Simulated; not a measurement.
# MoSe: energy against volume

The task, for MoSe: follow the energy without spin against volume.

Method: DFT PBEsol, scalar-relativistic, plane waves, PAW.

1 further run of the same task is left out (set aside as unsound or not needed). Runs told in other sessions of the task aren't counted.

### Step 1. Starting point

The structure is cubic, space group Fm-3m (No. 225). Conventional cell: a = 5.150 Å, b = 5.150 Å, c = 5.150 Å, α = 90.00°, β = 90.00°, γ = 90.00°. Mo (site symmetry m-3m) is surrounded by 6 Se at 2.57 Å. Se (site symmetry m-3m) has 6 Mo at 2.57 Å in its first shell of neighbours.

As a file:

```cif
data_structure
_symmetry_space_group_name_H-M 'P 1'
_symmetry_Int_Tables_number 1
_cell_length_a 3.6414
_cell_length_b 3.6414
_cell_length_c 3.6414
_cell_angle_alpha 60.000
_cell_angle_beta 60.000
_cell_angle_gamma 60.000
_cell_volume 34.14
loop_
_atom_site_label
_atom_site_type_symbol
_atom_site_fract_x
_atom_site_fract_y
_atom_site_fract_z
_atom_site_occupancy
Mo1 Mo 0.00000 0.00000 0.00000 1
Se1 Se 0.50000 0.50000 0.50000 1
```

It is the result of an earlier relaxation at this level (volume 17.07 Å³/atom; gap on the mesh: none (metal)).

The structure is invented: a known structure type filled with these elements, not a reported compound.

### Step 2. V/V0 = 0.8, start: no spin polarisation

Contents of input.yaml:

```yaml
crystal:
  lattice:
    - [0.0, 2.3902805475, 2.3902805475]
    - [2.3902805475, 0.0, 2.3902805475]
    - [2.3902805475, 2.3902805475, 0.0]
  atoms:
    - { symbol: Mo, position: [0.0, 0.0, 0.0] }
    - { symbol: Se, position: [0.5, 0.5, 0.5] }
basis:
  ecutwfc: 420
kpoints:
  mp_grid: { grid: [14, 14, 14] }
hamiltonian:
  xc: pbesol
scf:
  occupations: { method: gaussian, width: 0.1 }
  lower_state_search: "off"
output:
  forces: true
  stress: true
  eigenvalues: true
```

The run is started by

```bash
dft run input.yaml --threads 1 --pin off --max-ram 2560MiB --backend cpu --events-out ev --progress --plain --runs-dir out
```

Output (excerpt; [...] marks lines left out):

```text
Warning: RAYON_NUM_THREADS=1 ignored (pool sized by the plan → 1); use --threads N
[...]
Pseudopotentials: kind: paw
Pseudopotential: Mo, paw, valence charge 14, recommended cutoff 420 eV (normal), Mo.paw
Pseudopotential: Se, paw, valence charge 16, recommended cutoff 420 eV (normal), Se.paw
Functional definition: PBEsol
[...]
Crystal: 2 atoms, lattice volume = 27.313 Å³
Basis set: ecut = 420 eV, 531 PW (Γ), exchange–correlation on 48×48×48 points (8 copies of the dense FFT grid, shifted against one another)
Bands: 19, of which v1, the nominal top of the filled ones, is band 15 counted from 1 (14 counted from 0)
Symmetry: 48 space group operations
Space group: Fm-3m (ITA 225), of the structure as read, at distance tolerance 3.0e-5 Å
k-points: 104 of 2744
[...]
SCF iter   1: F=—  HF=-10319.627310 eV  |F-HF|=—  |Δ(HF+E_count)|=         —  Δρ=1.21e-2  dr2=2.65e-2  ethr=1.77e-3  ⟨swp⟩=5.0  Hψ=9236  notcnv=0
[...]
SCF iter   6: F=-10319.619602 eV  HF=-10319.619602 eV  |F-HF|=1.91e-8  |Δ(HF+E_count)|=   2.69e-7  Δρ=2.30e-5  dr2=7.85e-8  ethr=3.33e-10  ⟨swp⟩=3.2  Hψ=8903  notcnv=0
[...]
SCF converged after 6 iterations
Free energy (F): -10319.619602 eV
[...]
E sigma→0 (E₀):  -10319.614673 eV
Entropy (-TS):   -0.009858 eV (-4.929 meV/atom)
Fermi energy:    22.531346 eV
[...]
--- Forces (eV/Å), atoms counted from 1 ---
  atom   1  Mo    -0.00000000     0.00000000     0.00000000
  atom   2  Se     0.00000000    -0.00000000     0.00000000
[...]
--- Stress (GPa, compression-positive) ---
       59.368836      -0.000000      -0.000000
        0.000000      59.368836       0.000000
        0.000000       0.000000      59.368836
  P = ⅓ Tr σ = 59.3688 GPa (593.688 kbar)
--- Band table (eV; the first three rows and the last of 104) ---
  k-point 0: bands = ["-38.6078", "-27.2138", "-27.2138", "-27.1826", "-27.1826", "-27.1826", "-12.8078", "-12.8078", "-12.8078", "4.6640", "19.4659", "19.4659", "19.4659", "20.1964", "20.1964", "20.2049", "20.2049", "20.2049", "27.7348"]
[...]
```

It took 5.5 s on 1 thread of Intel Xeon at 2.50GHz (Skylake/Cascade Lake), shared host; peak memory 0.37 GiB.

This run gives -5159.8073 eV/atom at zero smearing, pressure 59.37 GPa and no gap on the mesh.

### Step 3. V/V0 = 0.86, start: no spin polarisation

Changes to input.yaml since step 2:

```diff
@@ -2,5 +2,5 @@
   lattice:
-    - [0.0, 2.3902805475, 2.3902805475]
-    - [2.3902805475, 0.0, 2.3902805475]
-    - [2.3902805475, 2.3902805475, 0.0]
+    - [0.0, 2.4486029321, 2.4486029321]
+    - [2.4486029321, 0.0, 2.4486029321]
+    - [2.4486029321, 2.4486029321, 0.0]
   atoms:
```

The run is started by

```bash
dft run input.yaml --threads 1 --pin off --max-ram 2560MiB --backend cpu --events-out ev --progress --plain --runs-dir out
```

Output (excerpt; [...] marks lines left out):

```text
[...]
SCF converged after 6 iterations
Free energy (F): -10320.206929 eV
[...]
E sigma→0 (E₀):  -10320.201619 eV
Entropy (-TS):   -0.010619 eV (-5.309 meV/atom)
Fermi energy:    20.731207 eV
[...]
--- Forces (eV/Å), atoms counted from 1 ---
  atom   1  Mo    -0.00000000     0.00000000     0.00000000
  atom   2  Se     0.00000000    -0.00000000    -0.00000000
[...]
--- Stress (GPa, compression-positive) ---
       33.988651       0.000000      -0.000000
        0.000000      33.988651       0.000000
        0.000000      -0.000000      33.988651
  P = ⅓ Tr σ = 33.9887 GPa (339.887 kbar)
--- Band table (eV; the first three rows and the last of 104) ---
  k-point 0: bands = ["-40.4060", "-28.8638", "-28.8638", "-28.8385", "-28.8385", "-28.8385", "-14.5859", "-14.5859", "-14.5859", "3.4069", "18.0057", "18.0057", "18.0057", "18.4010", "18.4010", "18.4010", "18.6234", "18.6234", "25.1387"]
[...]
```

Run time: 7.1 s. Hardware: 1 thread of Intel Xeon at 2.50GHz (Skylake/Cascade Lake), shared host; peak memory 0.37 GiB.

This run gives -5160.1008 eV/atom at zero smearing, pressure 33.99 GPa and no gap on the mesh.

### Step 4. V/V0 = 0.92, start: no spin polarisation

Changes to input.yaml since step 3:

```diff
@@ -2,5 +2,5 @@
   lattice:
-    - [0.0, 2.4486029321, 2.4486029321]
-    - [2.4486029321, 0.0, 2.4486029321]
-    - [2.4486029321, 2.4486029321, 0.0]
+    - [0.0, 2.5042719588, 2.5042719588]
+    - [2.5042719588, 0.0, 2.5042719588]
+    - [2.5042719588, 2.5042719588, 0.0]
   atoms:
```

The run is started by

```bash
dft run input.yaml --threads 1 --pin off --max-ram 2560MiB --backend cpu --events-out ev --progress --plain --runs-dir out
```

Output (excerpt; [...] marks lines left out):

```text
[...]
SCF converged after 6 iterations
Free energy (F): -10320.520415 eV
[...]
E sigma→0 (E₀):  -10320.514542 eV
Entropy (-TS):   -0.011746 eV (-5.873 meV/atom)
Fermi energy:    19.147110 eV
[...]
--- Forces (eV/Å), atoms counted from 1 ---
  atom   1  Mo    -0.00000000     0.00000000     0.00000000
  atom   2  Se     0.00000000    -0.00000000     0.00000000
[...]
--- Stress (GPa, compression-positive) ---
       16.075587      -0.000000      -0.000000
       -0.000000      16.075587      -0.000000
        0.000000       0.000000      16.075587
  P = ⅓ Tr σ = 16.0756 GPa (160.756 kbar)
--- Band table (eV; the first three rows and the last of 104) ---
  k-point 0: bands = ["-41.9974", "-30.3134", "-30.3134", "-30.2927", "-30.2927", "-30.2927", "-16.1579", "-16.1579", "-16.1579", "2.3161", "16.7128", "16.7128", "16.7128", "16.8298", "16.8298", "16.8298", "17.2384", "17.2384", "22.8733"]
[...]
```

Run time: 5.9 s. Hardware: 1 thread of Intel Xeon at 2.50GHz (Skylake/Cascade Lake), shared host; peak memory 0.37 GiB.

Read-out: -5160.2573 eV/atom at zero smearing, pressure 16.08 GPa and no gap on the mesh.

### Step 5. V/V0 = 0.96, start: no spin polarisation

Changes to input.yaml since step 4:

```diff
@@ -2,5 +2,5 @@
   lattice:
-    - [0.0, 2.5042719588, 2.5042719588]
-    - [2.5042719588, 0.0, 2.5042719588]
-    - [2.5042719588, 2.5042719588, 0.0]
+    - [0.0, 2.5400521065, 2.5400521065]
+    - [2.5400521065, 0.0, 2.5400521065]
+    - [2.5400521065, 2.5400521065, 0.0]
   atoms:
```

The run is started by

```bash
dft run input.yaml --threads 1 --pin off --max-ram 2560MiB --backend cpu --events-out ev --progress --plain --runs-dir out
```

Output (excerpt; [...] marks lines left out):

```text
Warning: RAYON_NUM_THREADS=1 ignored (pool sized by the plan → 1); use --threads N
[...]
[... 4 set-up lines as earlier in the session ...]
[...]
Crystal: 2 atoms, lattice volume = 32.776 Å³
Basis set: ecut = 420 eV, 645 PW (Γ), exchange–correlation on 50×50×50 points (8 copies of the dense FFT grid, shifted against one another)
Bands: 19, of which v1, the nominal top of the filled ones, is band 15 counted from 1 (14 counted from 0)
[... 1 set-up line as earlier in the session ...]
Space group: Fm-3m (ITA 225), of the structure as read, at distance tolerance 3.2e-5 Å
k-points: 104 of 2744
[...]
SCF iter   1: F=—  HF=-10320.622623 eV  |F-HF|=—  |Δ(HF+E_count)|=         —  Δρ=6.50e-3  dr2=1.51e-2  ethr=1.77e-3  ⟨swp⟩=5.2  Hψ=9278  notcnv=0
[...]
SCF iter   7: F=-10320.617855 eV  HF=-10320.617855 eV  |F-HF|=2.48e-9  |Δ(HF+E_count)|=   1.09e-8  Δρ=3.53e-6  dr2=1.71e-9  ethr=3.33e-10  ⟨swp⟩=4.0  Hψ=6206  notcnv=0
[...]
SCF converged after 7 iterations
Free energy (F): -10320.617855 eV
[...]
E sigma→0 (E₀):  -10320.611576 eV
Entropy (-TS):   -0.012557 eV (-6.279 meV/atom)
Fermi energy:    18.192697 eV
[...]
--- Forces (eV/Å), atoms counted from 1 ---
  atom   1  Mo    -0.00000000     0.00000000    -0.00000000
  atom   2  Se     0.00000000    -0.00000000     0.00000000
[...]
--- Stress (GPa, compression-positive) ---
        7.125983      -0.000000      -0.000000
       -0.000000       7.125983       0.000000
        0.000000       0.000000       7.125983
  P = ⅓ Tr σ = 7.1260 GPa (71.260 kbar)
--- Band table (eV; the first three rows and the last of 104) ---
  k-point 0: bands = ["-42.9598", "-31.1860", "-31.1860", "-31.1679", "-31.1679", "-31.1679", "-17.1082", "-17.1082", "-17.1082", "1.6642", "15.8904", "15.8904", "15.8904", "15.9296", "15.9296", "15.9296", "16.4029", "16.4029", "21.5190"]
[...]
```

Wall time 8.8 s (1 thread of Intel Xeon at 2.50GHz (Skylake/Cascade Lake), shared host); peak memory 0.38 GiB.

Result: -5160.3058 eV/atom at zero smearing, pressure 7.13 GPa and no gap on the mesh.

### Step 6. V/V0 = 1, start: no spin polarisation

Changes to input.yaml since step 5:

```diff
@@ -2,5 +2,5 @@
   lattice:
-    - [0.0, 2.5400521065, 2.5400521065]
-    - [2.5400521065, 0.0, 2.5400521065]
-    - [2.5400521065, 2.5400521065, 0.0]
+    - [0.0, 2.5748516652, 2.5748516652]
+    - [2.5748516652, 0.0, 2.5748516652]
+    - [2.5748516652, 2.5748516652, 0.0]
   atoms:
@@ -21 +21,5 @@
   eigenvalues: true
+  write_density: true
+  write_potential: true
+  elf: true
+  volumetric_format: npy
```

The run is started by

```bash
dft run input.yaml --threads 1 --pin off --max-ram 2560MiB --backend cpu --events-out ev --progress --plain --runs-dir out
```

Output (excerpt; [...] marks lines left out):

```text
Warning: RAYON_NUM_THREADS=1 ignored (pool sized by the plan → 1); use --threads N
[...]
[... 4 set-up lines as earlier in the session ...]
[...]
Crystal: 2 atoms, lattice volume = 34.142 Å³
Basis set: ecut = 420 eV, 645 PW (Γ), exchange–correlation on 50×50×50 points (8 copies of the dense FFT grid, shifted against one another)
Bands: 19, of which v1, the nominal top of the filled ones, is band 15 counted from 1 (14 counted from 0)
[... 2 set-up lines as earlier in the session ...]
k-points: 104 of 2744
[...]
SCF iter   1: F=—  HF=-10320.651020 eV  |F-HF|=—  |Δ(HF+E_count)|=         —  Δρ=5.34e-3  dr2=1.20e-2  ethr=1.77e-3  ⟨swp⟩=5.3  Hψ=9265  notcnv=0
[...]
SCF iter   6: F=-10320.647062 eV  HF=-10320.647062 eV  |F-HF|=6.04e-9  |Δ(HF+E_count)|=   6.99e-8  Δρ=1.67e-5  dr2=8.82e-8  ethr=3.33e-10  ⟨swp⟩=6.0  Hψ=12839  notcnv=0
[...]
SCF converged after 6 iterations
Free energy (F): -10320.647062 eV
[...]
E sigma→0 (E₀):  -10320.640337 eV
Entropy (-TS):   -0.013449 eV (-6.725 meV/atom)
Fermi energy:    17.309545 eV
[...]
--- Forces (eV/Å), atoms counted from 1 ---
  atom   1  Mo    -0.00000000     0.00000000     0.00000000
  atom   2  Se    -0.00000000    -0.00000000    -0.00000000
[...]
--- Stress (GPa, compression-positive) ---
       -0.003428      -0.000000      -0.000000
       -0.000000      -0.003428       0.000000
        0.000000       0.000000      -0.003428
  P = ⅓ Tr σ = -0.0034 GPa (-0.034 kbar)
--- Band table (eV; the first three rows and the last of 104) ---
  k-point 0: bands = ["-43.8520", "-31.9936", "-31.9936", "-31.9777", "-31.9777", "-31.9777", "-17.9893", "-17.9893", "-17.9893", "1.0635", "15.0258", "15.0258", "15.0258", "15.2015", "15.2015", "15.2015", "15.6289", "15.6289", "20.2736"]
[...]
```

It took 8.5 s on 1 thread of Intel Xeon at 2.50GHz (Skylake/Cascade Lake), shared host; peak memory 0.38 GiB.

Axes a, b and c in the maps are those of this run's conventional cell (a, b, c = 5.150, 5.150, 5.150 Å).

Density in a lattice plane of the grid's cell (edges 5.15 and 5.15 Å, at 0.000 of the third edge), which holds Mo and Se.

Ten even steps from ' ' (0.16 e/Å³) to '@' (38.28 e/Å³):
```
......              ..==**==..              ....
....                  ......                  ..
                                                
                                                
                                                
                                                
                                                
....                  ......                  ..
**==..              ..........              ..==
@@##::              ..........              ::##
**==..              ..........              ..==
....                  ......                  ..
                                                
                                                
                                                
                                                
                                                
....                  ......                  ..
......              ..==**==..              ....
......              ::##@@##::              ....
```
Columns run along the first of these edges and rows up along the second, over one cell in 24 and 20 even steps from the bottom left corner. Atoms in the plane (fractional): Mo at (0.00, 0.00), Mo at (0.50, 0.50), Se at (0.00, 0.50), Se at (0.50, 0.00).

ELF in the same plane.

Ten even steps from '0' (0.08) to '9' (0.77):
```
679842479973237997424897
898631369997779996313689
665311357999999975311356
221111235678887653211112
443322122334443322122334
887653211112221111235678
999975311356665311357999
779996313689898631369997
237997424897679842479973
015998424885258842489951
237997424897679842479973
779996313689898631369997
999975311356665311357999
887653211112221111235678
443322122334443322122334
221111235678887653211112
665311357999999975311356
898631369997779996313689
679842479973237997424897
258842489951015998424885
```
Columns run along the first of these edges and rows up along the second, over one cell in 24 and 20 even steps from the bottom left corner. Atoms in the plane (fractional): Mo at (0.00, 0.00), Mo at (0.50, 0.50), Se at (0.00, 0.50), Se at (0.50, 0.00).

Both are smooth fields of the valence electrons: close to the nuclei they are not physical.

Outside the cores ELF peaks at 0.77 in the shell around Se, 0.8 Å from Se.

Result: -5160.3202 eV/atom at zero smearing, pressure 0.00 GPa and no gap on the mesh.

### Step 7. V/V0 = 1.04, start: no spin polarisation

Contents of input.yaml:

```yaml
crystal:
  lattice:
    - [0.0, 2.6087351781, 2.6087351781]
    - [2.6087351781, 0.0, 2.6087351781]
    - [2.6087351781, 2.6087351781, 0.0]
  atoms:
    - { symbol: Mo, position: [0.0, 0.0, 0.0] }
    - { symbol: Se, position: [0.5, 0.5, 0.5] }
basis:
  ecutwfc: 420
kpoints:
  mp_grid: { grid: [14, 14, 14] }
hamiltonian:
  xc: pbesol
scf:
  occupations: { method: gaussian, width: 0.1 }
  lower_state_search: "off"
output:
  forces: true
  stress: true
  eigenvalues: true
```

The run is started by

```bash
dft run input.yaml --threads 1 --pin off --max-ram 2560MiB --backend cpu --events-out ev --progress --plain --runs-dir out
```

Output (excerpt; [...] marks lines left out):

```text
[...]
SCF converged after 6 iterations
Free energy (F): -10320.621916 eV
[...]
E sigma→0 (E₀):  -10320.614681 eV
Entropy (-TS):   -0.014470 eV (-7.235 meV/atom)
Fermi energy:    16.489515 eV
[...]
--- Forces (eV/Å), atoms counted from 1 ---
  atom   1  Mo    -0.00000000     0.00000000     0.00000000
  atom   2  Se     0.00000000    -0.00000000     0.00000000
[...]
--- Stress (GPa, compression-positive) ---
       -5.679660       0.000000       0.000000
        0.000000      -5.679660       0.000000
        0.000000      -0.000000      -5.679660
  P = ⅓ Tr σ = -5.6797 GPa (-56.797 kbar)
--- Band table (eV; the first three rows and the last of 104) ---
  k-point 0: bands = ["-44.6818", "-32.7425", "-32.7425", "-32.7284", "-32.7284", "-32.7284", "-18.8089", "-18.8089", "-18.8089", "0.5074", "14.2272", "14.2272", "14.2272", "14.5224", "14.5224", "14.5224", "14.9092", "14.9092", "19.1255"]
[...]
```

Run time: 6.6 s. Hardware: 1 thread of Intel Xeon at 2.50GHz (Skylake/Cascade Lake), shared host; peak memory 0.38 GiB.

Read-out: -5160.3073 eV/atom at zero smearing, pressure -5.68 GPa and no gap on the mesh.

### Step 8. V/V0 = 1.1, start: no spin polarisation

Changes to input.yaml since step 7:

```diff
@@ -2,5 +2,5 @@
   lattice:
-    - [0.0, 2.6087351781, 2.6087351781]
-    - [2.6087351781, 0.0, 2.6087351781]
-    - [2.6087351781, 2.6087351781, 0.0]
+    - [0.0, 2.6579681742, 2.6579681742]
+    - [2.6579681742, 0.0, 2.6579681742]
+    - [2.6579681742, 2.6579681742, 0.0]
   atoms:
```

The run is started by

```bash
dft run input.yaml --threads 1 --pin off --max-ram 2560MiB --backend cpu --events-out ev --progress --plain --runs-dir out
```

Output (excerpt; [...] marks lines left out):

```text
[...]
SCF converged after 7 iterations
Free energy (F): -10320.506013 eV
[...]
E sigma→0 (E₀):  -10320.497876 eV
Entropy (-TS):   -0.016274 eV (-8.137 meV/atom)
Fermi energy:    15.363393 eV
[...]
--- Forces (eV/Å), atoms counted from 1 ---
  atom   1  Mo    -0.00000000     0.00000000    -0.00000000
  atom   2  Se     0.00000000     0.00000000    -0.00000000
[...]
--- Stress (GPa, compression-positive) ---
      -12.078856       0.000000       0.000000
        0.000000     -12.078856      -0.000000
       -0.000000       0.000000     -12.078856
  P = ⅓ Tr σ = -12.0789 GPa (-120.789 kbar)
--- Band table (eV; the first three rows and the last of 104) ---
  k-point 0: bands = ["-45.8223", "-33.7672", "-33.7672", "-33.7556", "-33.7556", "-33.7556", "-19.9360", "-19.9360", "-19.9360", "-0.2540", "13.1383", "13.1383", "13.1383", "13.5851", "13.5851", "13.5851", "13.9192", "13.9192", "17.5642"]
[...]
```

Wall time 7.5 s (1 thread of Intel Xeon at 2.50GHz (Skylake/Cascade Lake), shared host); peak memory 0.38 GiB.

Result: -5160.2489 eV/atom at zero smearing, pressure -12.08 GPa and no gap on the mesh.

### Step 9. V/V0 = 1.18, start: no spin polarisation

Changes to input.yaml since step 8:

```diff
@@ -2,5 +2,5 @@
   lattice:
-    - [0.0, 2.6579681742, 2.6579681742]
-    - [2.6579681742, 0.0, 2.6579681742]
-    - [2.6579681742, 2.6579681742, 0.0]
+    - [0.0, 2.7209018999, 2.7209018999]
+    - [2.7209018999, 0.0, 2.7209018999]
+    - [2.7209018999, 2.7209018999, 0.0]
   atoms:
```

The run is started by

```bash
dft run input.yaml --threads 1 --pin off --max-ram 2560MiB --backend cpu --events-out ev --progress --plain --runs-dir out
```

Output (excerpt; [...] marks lines left out):

```text
Warning: RAYON_NUM_THREADS=1 ignored (pool sized by the plan → 1); use --threads N
[...]
[... 4 set-up lines as earlier in the session ...]
[...]
Crystal: 2 atoms, lattice volume = 40.287 Å³
Basis set: ecut = 420 eV, 749 PW (Γ), exchange–correlation on 54×54×54 points (8 copies of the dense FFT grid, shifted against one another)
Bands: 19, of which v1, the nominal top of the filled ones, is band 15 counted from 1 (14 counted from 0)
[... 1 set-up line as earlier in the session ...]
Space group: Fm-3m (ITA 225), of the structure as read, at distance tolerance 3.4e-5 Å
k-points: 104 of 2744
[...]
SCF iter   1: F=—  HF=-10320.249209 eV  |F-HF|=—  |Δ(HF+E_count)|=         —  Δρ=5.04e-3  dr2=7.28e-3  ethr=1.77e-3  ⟨swp⟩=5.6  Hψ=8859  notcnv=0
[...]
SCF iter   7: F=-10320.248032 eV  HF=-10320.248032 eV  |F-HF|=4.95e-10  |Δ(HF+E_count)|=   6.74e-8  Δρ=2.40e-6  dr2=1.89e-9  ethr=3.33e-10  ⟨swp⟩=4.0  Hψ=6329  notcnv=0
[...]
SCF converged after 7 iterations
Free energy (F): -10320.248032 eV
[...]
E sigma→0 (E₀):  -10320.238463 eV
Entropy (-TS):   -0.019137 eV (-9.569 meV/atom)
Fermi energy:    14.027373 eV
[...]
--- Forces (eV/Å), atoms counted from 1 ---
  atom   1  Mo    -0.00000000    -0.00000000    -0.00000000
  atom   2  Se     0.00000000    -0.00000000     0.00000000
[...]
--- Stress (GPa, compression-positive) ---
      -17.729721      -0.000000       0.000000
       -0.000000     -17.729721      -0.000000
        0.000000      -0.000000     -17.729721
  P = ⅓ Tr σ = -17.7297 GPa (-177.297 kbar)
--- Band table (eV; the first three rows and the last of 104) ---
  k-point 0: bands = ["-47.1758", "-34.9776", "-34.9776", "-34.9685", "-34.9685", "-34.9685", "-21.2747", "-21.2747", "-21.2747", "-1.1552", "11.8593", "11.8593", "11.8593", "12.4656", "12.4656", "12.4656", "12.7422", "12.7422", "15.7397"]
[...]
```

It took 8.3 s on 1 thread of Intel Xeon at 2.50GHz (Skylake/Cascade Lake), shared host; peak memory 0.39 GiB.

Result: -5160.1192 eV/atom at zero smearing, pressure -17.73 GPa and no gap on the mesh.

### Step 10. Summary: the volume

The cell is scaled evenly at fixed fractional positions; V0 is the volume of the base cell. Start: no spin polarisation.

```tsv
V/V0	energy above the lowest (meV/atom)	pressure (GPa)
0.80	513	59.4
0.86	219	34.0
0.92	62.9	16.1
0.96	14.4	7.1
1.00	0.00	0.0
1.04	12.8	-5.7
1.10	71.2	-12.1
1.18	201	-17.7
```

### Step 11. Results

| quantity | value |
| --- | --- |
| lowest point, start “no spin polarisation” | V/V0 = 1.00 |

In words: For the start “no spin polarisation” the lowest point lies at V/V0 = 1.00. The pressure passes through zero near V/V0 = 1.000, about 17.07 Å³/atom.
